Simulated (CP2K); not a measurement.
# CHBClNO (SMILES O=C=NBCl): GFN2-xTB

Aim: the vertical ionisation energy of CHBClNO at GFN2-xTB, from 2 runs. 

The calculation is run with CP2K 2026.2.

4 further runs of the same task are left out: 1 that didn't finish, 3 set aside as unsound or not needed.

## 1. The system as given

CHBClNO: 6 atoms, total charge 0, spin state singlet. As SMILES, `O=C=NBCl`. Geometry: relaxed at PBE0-D4/def2-TZVP. This is one conformer, not always the lowest.

Bond lengths: O1–C2 1.158 Å, C2–N3 1.201 Å, N3–B4 1.405 Å, B4–Cl5 1.751 Å, B4–H6 1.188 Å. Angles: O1–C2–N3 175.5°, C2–N3–B4 151.0°, N3–B4–Cl5 120.8°, N3–B4–H6 120.8°, Cl5–B4–H6 118.4°.

## 2. Energy and forces at GFN2-xTB

calc.inp

```
&GLOBAL
  PROJECT calc
  RUN_TYPE ENERGY_FORCE
  PRINT_LEVEL MEDIUM
&END GLOBAL
&FORCE_EVAL
  METHOD QUICKSTEP
  &DFT
    &QS
      METHOD XTB
      EPS_DEFAULT 1.0E-10
      &XTB
        GFN_TYPE TBLITE
        &TBLITE
          METHOD GFN2
        &END TBLITE
        CHECK_ATOMIC_CHARGES F
      &END XTB
    &END QS
    &POISSON
      PERIODIC NONE
      POISSON_SOLVER ANALYTIC
    &END POISSON
    &SCF
      SCF_GUESS ATOMIC
      EPS_SCF 1.0E-06
      MAX_SCF 150
      ADDED_MOS 8
      &DIAGONALIZATION
        ALGORITHM STANDARD
      &END DIAGONALIZATION
      &MIXING
        METHOD DIRECT_P_MIXING
        ALPHA 0.4
      &END MIXING
    &END SCF
    &PRINT
      &MOMENTS
        PERIODIC F
        REFERENCE COM
        MAX_MOMENT 1
      &END MOMENTS
      &MO ON
        ENERGIES T
        OCCUPATION_NUMBERS T
        NDIGITS 6
        &EACH
          QS_SCF 0
        &END EACH
        ADD_LAST NUMERIC
      &END MO
      &HIRSHFELD OFF
      &END HIRSHFELD
    &END PRINT
  &END DFT
  &SUBSYS
    &CELL
      ABC 13.7 16.3 13.9
      PERIODIC NONE
    &END CELL
    &COORD
      O      6.118100     6.013250     7.163250
      C      6.485900     7.101050     7.313750
      N      6.922100     8.197550     7.539450
      B      6.981600     9.574850     7.270550
      Cl     6.004000    10.283250     6.002250
      H      7.696000    10.286750     7.897750
    &END COORD
  &END SUBSYS
  &PRINT
    &FORCES ON
    &END FORCES
  &END PRINT
&END FORCE_EVAL
```

Run with:

```bash
$ OMP_NUM_THREADS=1 cp2k.psmp -i calc.inp > calc.out 2>&1
```

The program printed:

```text
CP2K| version string:                                       CP2K version 2026.2
[...]
 GLOBAL| Method name                                                        CP2K
[...]
 GLOBAL| Run type                                                   ENERGY_FORCE
[...]
                             - Atoms:                                          6
[...]
                             - Spherical basis functions:                     26
[...]
 Number of electrons:                                                         26
[...]
  *** SCF run converged in    20 steps ***
[...]
  Fermi energy:                                                -0.32634052375948
[...]
 TB_DIPOLE| Moment [Debye]          1.05816191       0.40220522       1.08942823
 TB_DIPOLE| Derivative [a.u.]       0.00000000       0.00000000       0.00000000
[...]
 ENERGY| Total FORCE_EVAL ( QS ) energy [hartree]            -15.498899369561848
 FORCES| Atomic forces [hartree/bohr]
 FORCES|   Atom     x               y               z               |f|
 FORCES|      1  6.88384896E-03  1.47087698E-02  4.17130722E-03   1.67670835E-02
 FORCES|      2 -3.26948586E-03 -4.41455551E-03 -2.54791276E-03   6.05555097E-03
 FORCES|      3 -4.89830575E-03 -2.03220358E-03 -5.09739102E-03   7.35572197E-03
 FORCES|      4 -1.67743953E-03  7.47086461E-03 -3.69560745E-03   8.50206656E-03
 FORCES|      5  7.96046216E-03 -8.29119285E-03  1.09426991E-02   1.58699559E-02
 FORCES|      6 -4.99907999E-03 -7.44168248E-03 -3.77309506E-03   9.72654539E-03
 FORCES| Sum     3.55618313E-17  1.56125113E-17  3.16587034E-17
 FORCES| Total atomic force                                       5.01065650E-17
[...]
```

Run time: 0.26 s. Hardware: 1 thread of Arm Neoverse V1, shared host.

## 3. The doublet cation

qs.inp

```
&GLOBAL
 PROJECT qs
 RUN_TYPE ENERGY_FORCE
 PRINT_LEVEL MEDIUM
&END
&FORCE_EVAL
 METHOD Quickstep
 &DFT
  CHARGE 1
  MULTIPLICITY 2
  UKS T
  &QS
   METHOD XTB
   EPS_DEFAULT 1.0E-10
   &XTB
    GFN_TYPE TBLITE
    &TBLITE
     METHOD GFN2
    &END
    CHECK_ATOMIC_CHARGES F
   &END
  &END
  &POISSON
   PERIODIC NONE
   POISSON_SOLVER ANALYTIC
  &END
  &SCF
   SCF_GUESS ATOMIC
   EPS_SCF 1.0E-06
   MAX_SCF 150
   ADDED_MOS 2
   &DIAGONALIZATION
    ALGORITHM STANDARD
   &END
   &MIXING
    METHOD DIRECT_P_MIXING
    ALPHA 0.4
   &END
   &SMEAR ON
    METHOD FERMI_DIRAC
    ELECTRONIC_TEMPERATURE [K] 300
   &END
  &END
  &PRINT
   &MOMENTS
    PERIODIC F
    REFERENCE COM
    MAX_MOMENT 1
   &END
   &MO ON
    ENERGIES T
    OCCUPATION_NUMBERS T
    NDIGITS 6
    &EACH
     QS_SCF 0
    &END
    ADD_LAST NUMERIC
   &END
   &HIRSHFELD OFF
   &END
  &END
 &END
 &SUBSYS
  &CELL
   ABC [angstrom] 13.7 16.3 13.9
   PERIODIC NONE
  &END
  &COORD
   O      6.118100     6.013250     7.163250
   C      6.485900     7.101050     7.313750
   N      6.922100     8.197550     7.539450
   B      6.981600     9.574850     7.270550
   Cl     6.004000    10.283250     6.002250
   H      7.696000    10.286750     7.897750
  &END
 &END
 &PRINT
  &FORCES ON
  &END
 &END
&END
```

Run with:

```bash
$ OMP_NUM_THREADS=1 cp2k.psmp -i qs.inp > qs.out 2>&1
```

The program printed:

```text
CP2K| version string:                                       CP2K version 2026.2
[...]
 GLOBAL| Method name                                                        CP2K
[...]
 GLOBAL| Run type                                                   ENERGY_FORCE
[...]
                             - Atoms:                                          6
[...]
                             - Spherical basis functions:                     26
[...]
 Number of electrons:                                                         13
[...]
  *** SCF run converged in    30 steps ***
[...]
  Fermi energy:                                                -0.66972734420254
[...]
 TB_DIPOLE| Moment [Debye]          1.87824036       2.88375458       1.40614973
 TB_DIPOLE| Derivative [a.u.]       0.00000000       0.00000000       0.00000000
[...]
 ENERGY| Total FORCE_EVAL ( QS ) energy [hartree]            -14.947562274953841
 FORCES| Atomic forces [hartree/bohr]
 FORCES|   Atom     x               y               z               |f|
 FORCES|      1  1.67710171E-02  5.10546830E-02  6.51290260E-03   5.41319275E-02
 FORCES|      2 -1.98382449E-02 -7.48155765E-02 -4.19563990E-03   7.75147072E-02
 FORCES|      3  8.69341208E-03  5.55690306E-02 -3.79097694E-03   5.63725472E-02
 FORCES|      4 -1.88446361E-02 -3.59438941E-02 -1.23567200E-02   4.24237240E-02
 FORCES|      5  1.36019615E-02  3.49599343E-03  1.44046700E-02   2.01178986E-02
 FORCES|      6 -3.83509587E-04  6.39763490E-04 -5.74235686E-04   9.41341357E-04
 FORCES| Sum    -1.60624552E-16 -5.50774704E-17  5.57279917E-17
 FORCES| Total atomic force                                       1.78715929E-16
[...]
```

It took 0.3 s on 1 thread of Arm Neoverse V1, shared host.

## 4. What came out

At GFN2-xTB:

| quantity | value |
| --- | --- |
| singlet CHBClNO: total energy | -15.49890 Eh |
| singlet CHBClNO: dipole moment (from atomic charges alone) | 1.57 D |
| singlet CHBClNO: HOMO energy | -11.76 eV |
| singlet CHBClNO: LUMO energy | -7.98 eV |
| singlet CHBClNO: HOMO–LUMO gap | 3.78 eV |
| singlet CHBClNO: largest force on an atom | 0.862 eV/Å |
| doublet cation: total energy | -14.94756 Eh |
| doublet cation: HOMO energy (highest over α and β) | -18.33 eV |
| doublet cation: LUMO energy (lowest over α and β) | -18.11 eV |
| doublet cation: largest force on an atom | 3.986 eV/Å |
| vertical ionisation energy (to the doublet cation) | 15.003 eV |

Removing an electron at fixed nuclei costs 15.00 eV (1448 kJ/mol). The largest force (singlet CHBClNO) is 0.86 eV/Å: the shape isn't a stationary point for this species at this level. No empirical shift is applied, and without it xTB methods put this difference several eV too high. The dipole (singlet CHBClNO) comes from point charges on the atoms alone, without atomic dipoles, so it is partial.
